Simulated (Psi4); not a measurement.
# One shape, several levels: doublet CH3F3Si+

Wanted: a comparison of 3 runs (UB2PLYP/6-31G*, UDSD-PBEP86/6-31G*, UOMP2/6-31G*) of doublet CH3F3Si+. 

The calculation is run with Psi4 1.11.

1 further run of the same task is left out (set aside as unsound or not needed).

### Step 1. The structure to begin with

CH3F3Si+ has 8 atoms, charge +1, and is taken as a doublet. As SMILES of the parent species, `C[Si](F)(F)F`. Geometry: relaxed at PBE0-D4/def2-TZVP. That shape belongs to the parent species and isn't relaxed for this state.

Bond lengths: C1–Si2 1.828 Å, Si2–F3 1.579 Å, Si2–F4 1.579 Å, Si2–F5 1.579 Å, C1–H6 1.092 Å, C1–H7 1.092 Å, C1–H8 1.092 Å. Some angles: C1–Si2–F3 111.8°, C1–Si2–F4 111.8°, C1–Si2–F5 111.8°, F3–Si2–F4 107.1°, F3–Si2–F5 107.1°, F4–Si2–F5 107.1°, Si2–C1–H6 110.5°, Si2–C1–H7 110.5°, Si2–C1–H8 110.5°, H6–C1–H7 108.4°.

### Step 2. A single-point energy at UB2PLYP/6-31G(d) (density fitting for correlation, spherical functions) (run 1)

calc.inp reads:

```
memory 1.6 GB

molecule {
  1 2
  C     -0.805300    -0.182700     0.524000
  Si     0.702800     0.141500    -0.456400
  F      1.973400    -0.547200     0.179200
  F      0.569400    -0.403000    -1.932400
  F      1.014000     1.686000    -0.557800
  H     -1.002200    -1.255200     0.579500
  H     -0.690300     0.199900     1.540100
  H     -1.669800     0.303700     0.067900
  symmetry c1
  no_reorient
  no_com
}

set basis 6-31G*
set reference uks
set puream true
set e_convergence 1e-09
set d_convergence 1e-08
set scf_type pk
set dft_radial_points 99
set dft_spherical_points 590
set num_frozen_docc 9
set maxiter 200

energy("b2plyp")
print_variables()
```

On the command line:

```sh
$ psi4 -n 1 calc.inp calc.out
```

calc.out:

```text
[...]
  Running in c1 symmetry.
[...]
  Nuclear repulsion =  263.834403530790382
[...]
  Multiplicity = 2
[...]
  Nalpha       = 25
  Nbeta        = 24
[...]
    Number of basis functions: 80
[...]
   @UKS iter   1:  -627.90620805194214   -2.69118e-01   6.36012e-03 DIIS/ADIIS
[...]
   @UKS iter  13:  -628.00821179835600   -6.02540e-12   4.65150e-09 DIIS
[...]
   @S^2 Observed:                7.559610885E-01
[...]
    Orbital Energies [Eh]
    ---------------------
    Alpha Occupied:
       1A    -67.644961     2A    -25.621436     3A    -25.621420
       4A    -25.621412     5A    -10.969360     6A     -6.029262
       7A     -4.287459     8A     -4.282801     9A     -4.282800
      10A     -1.631456    11A     -1.602039    12A     -1.602026
      13A     -1.180445    14A     -0.925435    15A     -0.847291
      16A     -0.847290    17A     -0.838834    18A     -0.806011
      19A     -0.805990    20A     -0.784551    21A     -0.784548
      22A     -0.760871    23A     -0.755621    24A     -0.755617
      25A     -0.740595
    Alpha Virtual:
[...]
  @UKS Final Energy:  -628.00821179835600
   => Energetics <=
    Nuclear Repulsion Energy =            263.8344035307903823
    One-Electron Energy =               -1384.5636883934066645
    Two-Electron Energy =                 520.7804976402873081
    DFT Exchange-Correlation Energy =     -28.0594245760271548
    Empirical Dispersion Energy =           0.0000000000000000
    VV10 Nonlocal Energy =                  0.0000000000000000
    Total Energy =                       -628.0082117983560011
[...]
 Multipole Moments:
 ------------------------------------------------------------------------------------
     Multipole            Electronic (a.u.)      Nuclear  (a.u.)        Total (a.u.)
 ------------------------------------------------------------------------------------
 L = 1.  Multiply by 2.5417464519 to convert [e a0] to [Debye]
 Dipole X            :        -64.6249291           63.6011894           -1.0237397
 Dipole Y            :        -13.0039974           12.7658559           -0.2381415
 Dipole Z            :         41.9705552          -41.3039329            0.6666223
 Magnitude           :                                                    1.2446444
[...]
```

Run time: 38 s. Hardware: 1 thread of Intel Xeon Platinum 8259CL at 2.50GHz (Skylake/Cascade Lake), shared host; peak memory 1.1 GiB.

### Step 3. A single-point energy at UDSD-PBEP86/6-31G(d) (density fitting for correlation, spherical functions) (run 2)

job.json reads:

```json
{
  "schema_name": "qcschema_input",
  "schema_version": 1,
  "molecule": {
    "schema_name": "qcschema_molecule",
    "schema_version": 2,
    "symbols": ["C", "Si", "F", "F", "F", "H", "H", "H"],
    "geometry": [-1.52179645, -0.34525296, 0.99021649, 1.32809952, 0.26739625, -0.862471, 3.72918553, -1.03405814, 0.33863892, 1.07601006, -0.76155963, -3.65170676, 1.91618229, 3.18607825, -1.05408923, -1.89388352, -2.37198423, 1.09509629, -1.30447794, 0.37775625, 2.9103672, -3.15546468, 0.57390982, 0.1283124],
    "molecular_charge": 1,
    "molecular_multiplicity": 2,
    "fix_symmetry": "c1"
  },
  "driver": "energy",
  "model": {
    "method": "dsd-pbep86",
    "basis": "6-31G*"
  },
  "keywords": {
    "reference": "uks",
    "puream": true,
    "e_convergence": 1e-09,
    "d_convergence": 1e-08,
    "scf_type": "pk",
    "dft_radial_points": 99,
    "dft_spherical_points": 590,
    "num_frozen_docc": 9,
    "maxiter": 200
  }
}
```

On the command line:

```sh
$ psi4 --qcschema job.json -n 1 --memory 1600MB
```

stdout:

```text
[...]
  Running in c1 symmetry.
[...]
  Nuclear repulsion =  263.834403678802005
[...]
  Multiplicity = 2
[...]
  Nalpha       = 25
  Nbeta        = 24
[...]
    Number of basis functions: 80
[...]
   @UKS iter   1:  -627.28724658292879   -3.77159e-01   6.04098e-03 DIIS/ADIIS
[...]
   @UKS iter  14:  -627.38792731602348   -1.59162e-12   4.13608e-09 DIIS
[...]
   @S^2 Observed:                7.565515352E-01
[...]
    Orbital Energies [Eh]
    ---------------------
    Alpha Occupied:
       1A    -68.258774     2A    -25.989695     3A    -25.989683
       4A    -25.989678     5A    -11.217902     6A     -6.237885
       7A     -4.433576     8A     -4.427769     9A     -4.427768
      10A     -1.728421    11A     -1.698529    12A     -1.698513
      13A     -1.259484    14A     -0.983489    15A     -0.900794
      16A     -0.900792    17A     -0.895157    18A     -0.856921
      19A     -0.856900    20A     -0.837344    21A     -0.837341
      22A     -0.812549    23A     -0.807977    24A     -0.807972
      25A     -0.793874
    Alpha Virtual:
[...]
  @UKS Final Energy:  -627.38792731602348
   => Energetics <=
    Nuclear Repulsion Energy =            263.8344036788020048
    One-Electron Energy =               -1384.4200069406836064
    Two-Electron Energy =                 509.8638852497222729
    DFT Exchange-Correlation Energy =     -16.6662093038640151
    Empirical Dispersion Energy =           0.0000000000000000
    VV10 Nonlocal Energy =                  0.0000000000000000
    Total Energy =                       -627.3879273160234789
[...]
 Multipole Moments:
 ------------------------------------------------------------------------------------
     Multipole            Electronic (a.u.)      Nuclear  (a.u.)        Total (a.u.)
 ------------------------------------------------------------------------------------
 L = 1.  Multiply by 2.5417464519 to convert [e a0] to [Debye]
 Dipole X            :          3.9175768           -6.4951306           -2.5775538
 Dipole Y            :          0.8422410           -1.3962588           -0.5540178
 Dipole Z            :         -2.5469047            4.2228542            1.6759495
 Magnitude           :                                                    3.1240240
[...]
```

The result, in JSON:

```text
{
 "driver": "energy",
 "model": {
  "method": "dsd-pbep86",
  "basis": "6-31G*"
 },
 "success": true,
 "return_result": -627.7630911372538,
 "properties": {
  "calcinfo_nbasis": 80,
  "calcinfo_nmo": 80,
  "calcinfo_nalpha": 25,
  "calcinfo_nbeta": 24,
  "calcinfo_natom": 8,
  "nuclear_repulsion_energy": 263.834403678802,
  "return_energy": -627.7630911372538,
  "scf_one_electron_energy": -1384.4200069406836,
  "scf_two_electron_energy": 509.8638852497223,
  "scf_xc_energy": -16.666209303864015,
  "scf_dipole_moment": [-2.5775537678387463, -0.554017834359923, 1.6759495213090316],
  "scf_total_energy": -627.3879273160235,
  "scf_iterations": 14
 }
}
```

Run time: 35 s. Hardware: 1 thread of Intel Xeon Platinum 8259CL at 2.50GHz (Skylake/Cascade Lake), shared host; peak memory 1.1 GiB.

### Step 4. A single-point energy at UOMP2/6-31G(d) (density fitting for correlation, spherical functions) (run 3)

ch3f3si.py reads:

```python
import psi4

psi4.set_memory('1600 MB')
psi4.set_num_threads(1)
psi4.set_output_file('psi4.out', False)

molecule = psi4.geometry("""
1 2
C     -0.805300    -0.182700     0.524000
Si     0.702800     0.141500    -0.456400
F      1.973400    -0.547200     0.179200
F      0.569400    -0.403000    -1.932400
F      1.014000     1.686000    -0.557800
H     -1.002200    -1.255200     0.579500
H     -0.690300     0.199900     1.540100
H     -1.669800     0.303700     0.067900
symmetry c1
""")

psi4.set_options({
    'reference': 'uhf',
    'puream': True,
    'e_convergence': 1e-09,
    'd_convergence': 1e-08,
    'scf_type': 'pk',
    'num_frozen_docc': 9,
    'maxiter': 200,
})

e = psi4.energy('omp2/6-31G*')
print('E =', round(e, 9))
```

On the command line:

```sh
$ python ch3f3si.py
```

psi4.out:

```text
[...]
  Running in c1 symmetry.
[...]
  Nuclear repulsion =  263.834403530790382
[...]
  Multiplicity = 2
[...]
  Nalpha       = 25
  Nbeta        = 24
[...]
    Number of basis functions: 80
[...]
   @UHF iter   1:  -626.48185706520110   -5.42478e-01   6.31828e-03 DIIS/ADIIS
[...]
   @UHF iter  14:  -626.60489553814261   -1.02318e-12   5.14219e-09 DIIS
[...]
   @S^2 Observed:                7.570141906E-01
[...]
    Orbital Energies [Eh]
    ---------------------
    Alpha Occupied:
       1A    -69.200589     2A    -26.545838     3A    -26.545826
       4A    -26.545822     5A    -11.593791     6A     -6.540125
       7A     -4.653135     8A     -4.646228     9A     -4.646227
      10A     -1.860420    11A     -1.830140    12A     -1.830120
      13A     -1.358422    14A     -1.057068    15A     -0.970841
      16A     -0.970836    17A     -0.967290    18A     -0.922602
      19A     -0.922588    20A     -0.906801    21A     -0.906792
      22A     -0.879239    23A     -0.878676    24A     -0.878669
      25A     -0.866557
    Alpha Virtual:
[...]
  @UHF Final Energy:  -626.60489553814261
   => Energetics <=
    Nuclear Repulsion Energy =            263.8344035307903823
    One-Electron Energy =               -1384.2799681917426824
    Two-Electron Energy =                 493.8406691228095724
    Total Energy =                       -626.6048955381426140
  UHF NO Occupations:
  HONO-2 :   23  A 1.9989595
  HONO-1 :   24  A 1.9982928
[...]
 Multipole Moments:
 ------------------------------------------------------------------------------------
     Multipole            Electronic (a.u.)      Nuclear  (a.u.)        Total (a.u.)
 ------------------------------------------------------------------------------------
 L = 1.  Multiply by 2.5417464519 to convert [e a0] to [Debye]
 Dipole X            :          3.7787940           -6.4951306           -2.7163367
 Dipole Y            :          0.8124206           -1.3962588           -0.5838382
 Dipole Z            :         -2.4566449            4.2228542            1.7662093
 Magnitude           :                                                    3.2922405
[...]
	Warning: cc_lambda option is changed to TRUE
	For this residual convergence, default PCG convergence is:     1.00e-07
[...]
	DF-SCS-MP2 Total Energy (a.u.)     :  -627.28958846173532
	DF-SOS-MP2 Total Energy (a.u.)     :  -627.27605551753663
[...]
	DF-SCS-OMP2 Total Energy (a.u.)    :  -627.30039106824267
	DF-SOS-OMP2 Total Energy (a.u.)    :  -627.23154230421096
	DF-SCS(N)-OMP2 Total Energy (a.u.) :  -626.95008087590224
[...]
	DF-OMP2 Total Energy (a.u.)        :  -627.33059144602555
[...]
```

The script printed:

```text
E = -627.330591446
```

Wall time 82 s (1 thread of Intel Xeon Platinum 8259CL at 2.50GHz (Skylake/Cascade Lake), shared host); peak memory 0.29 GiB.

### Step 5. Overview of the runs

| run | level | integration grid | energy (Eh) | HOMO energy (eV) | LUMO energy (eV) | ⟨S²⟩ | wall time |
| --- | --- | --- | --- | --- | --- | --- | --- |
| 1 | UB2PLYP/6-31G* (density fitting for correlation, spherical functions) | 99 radial × 590 angular | -628.245219 | -20.05 | -14.00 | 0.756 | 38 s |
| 2 | UDSD-PBEP86/6-31G* (density fitting for correlation, spherical functions) | 99 radial × 590 angular | -627.763091 | -21.51 | -13.00 | 0.757 | 35 s |
| 3 | UOMP2/6-31G* (density fitting for correlation, spherical functions) | – | -627.330591 | -23.49 | -11.16 | 0.757 | 82 s |

### Step 6. Outcome

```
                                                         quantity          value
                                              run 3: total energy  -627.33059 Eh
run 3: HOMO energy (Hartree–Fock orbitals) (highest over α and β)      -23.49 eV
 run 3: LUMO energy (Hartree–Fock orbitals) (lowest over α and β)      -11.16 eV
               run 3: correlation energy (9 core orbitals frozen)     -725.7 mEh
                         run 3: ⟨S²⟩ of the reference determinant          0.757
```

In words: Totals of different functionals can't be ranked against each other. All runs together took 2.6 min, the longest 82 s.
